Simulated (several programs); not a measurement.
## Many methods on one cell: LaAs (zincblende)

Zincblende LaAs, relaxed with r2SCAN in the unnamed code, was computed with several methods. Space group F-43m (No. 216), cubic; a = 6.800 Å in the conventional setting, 39.31 Å³ an atom. La has 4 As at 2.94 Å; As has 4 La at 2.94 Å. The calculation is spin-unpolarised, and the structure need not be a phase that has been made.

```yaml
crystal:
  lattice:
    - [0.00000, 3.40013, 3.40013]
    - [3.40013, 0.00000, 3.40013]
    - [3.40013, 3.40013, 0.00000]
  atoms:
    - { symbol: La, position: [0.00000, 0.00000, 0.00000] }
    - { symbol: As, position: [0.25000, 0.25000, 0.25000] }
```

Gaps and times are for a single point on this cell; volume and bulk modulus come from each method's own relaxation or energy curve at fixed shape. Times are rough, from shared hosts (Arm Neoverse V1). A dagger marks a closed or tiny gap in a crystal that DFT finds insulating: a failure of the method or a wrong SCF state. PM6 (MOPAC), PM7 (MOPAC), GFN1-xTB (tblite), GFN2-xTB (tblite) treat a cluster of cells at its zone centre, which samples few k points: where these miss a band edge, the gap comes out too large for that reason alone. Gaps from k meshes are read at a limited set of points (mesh, symmetry points, PBE's band edges), so each method's own least gap may be somewhat smaller. xTB and the PM methods were fitted mostly to molecules, and can miss a solid's gap by electronvolts. 

```tsv
method	kind	gap (eV)	own volume (Å³/atom)	bulk modulus (GPa)	atoms computed	processor time
PBEsol	semilocal	–	37.91	–	2	–
light PBE (260 eV and a coarse mesh)	light plane-wave	1.40 d	–	–	2	0.91 s
PBE	semilocal	1.44 d	39.45	42	2	–
LDA	semilocal	1.33 d	36.95	–	2	–
r2SCAN	semilocal	1.68 d	39.31	44	2	–
GFN2-xTB (tblite)	tight binding	0.19†	–	–	cluster	–
GFN1-xTB (tblite)	tight binding	0.00†	–	–	cluster	–
PBE+SOC	semilocal	1.36 d	–	–	2	–
PM7 (MOPAC)	semi-empirical	7.36	–	–	cluster	–
LC-ωPBE	hybrid	6.34 d	–	–	2	–
PM6 (MOPAC)	semi-empirical	4.54	–	–	cluster	–
HSE06	hybrid	2.01 d	39.24	–	2	–
PBE0	hybrid	2.66 d	–	–	2	–
Hartree-Fock	exact exchange	7.04 d	–	–	2	–
DDH-PBE0	hybrid	2.02 d	–	–	2	–
HSE06+SOC	hybrid	1.91 d	–	–	2	–
```

Against HSE06 (2.01 eV) and with closed or daggered gaps left aside, the nearest gap at the points sampled is that of DDH-PBE0 (+0.01 eV) and the farthest that of PM7 (MOPAC) (+5.35 eV). HSE06 is only a yardstick of convenience, and nearness to it can be luck.

Volumes against r2SCAN's: PBEsol -3.6 %, PBE +0.4 %, LDA -6.0 %, HSE06 -0.2 %.

Runs without a result: GLLB-SC (GPAW) (single point), PBE/single zeta (GPAW) (single point).

Only the rows marked +SOC include spin-orbit coupling.
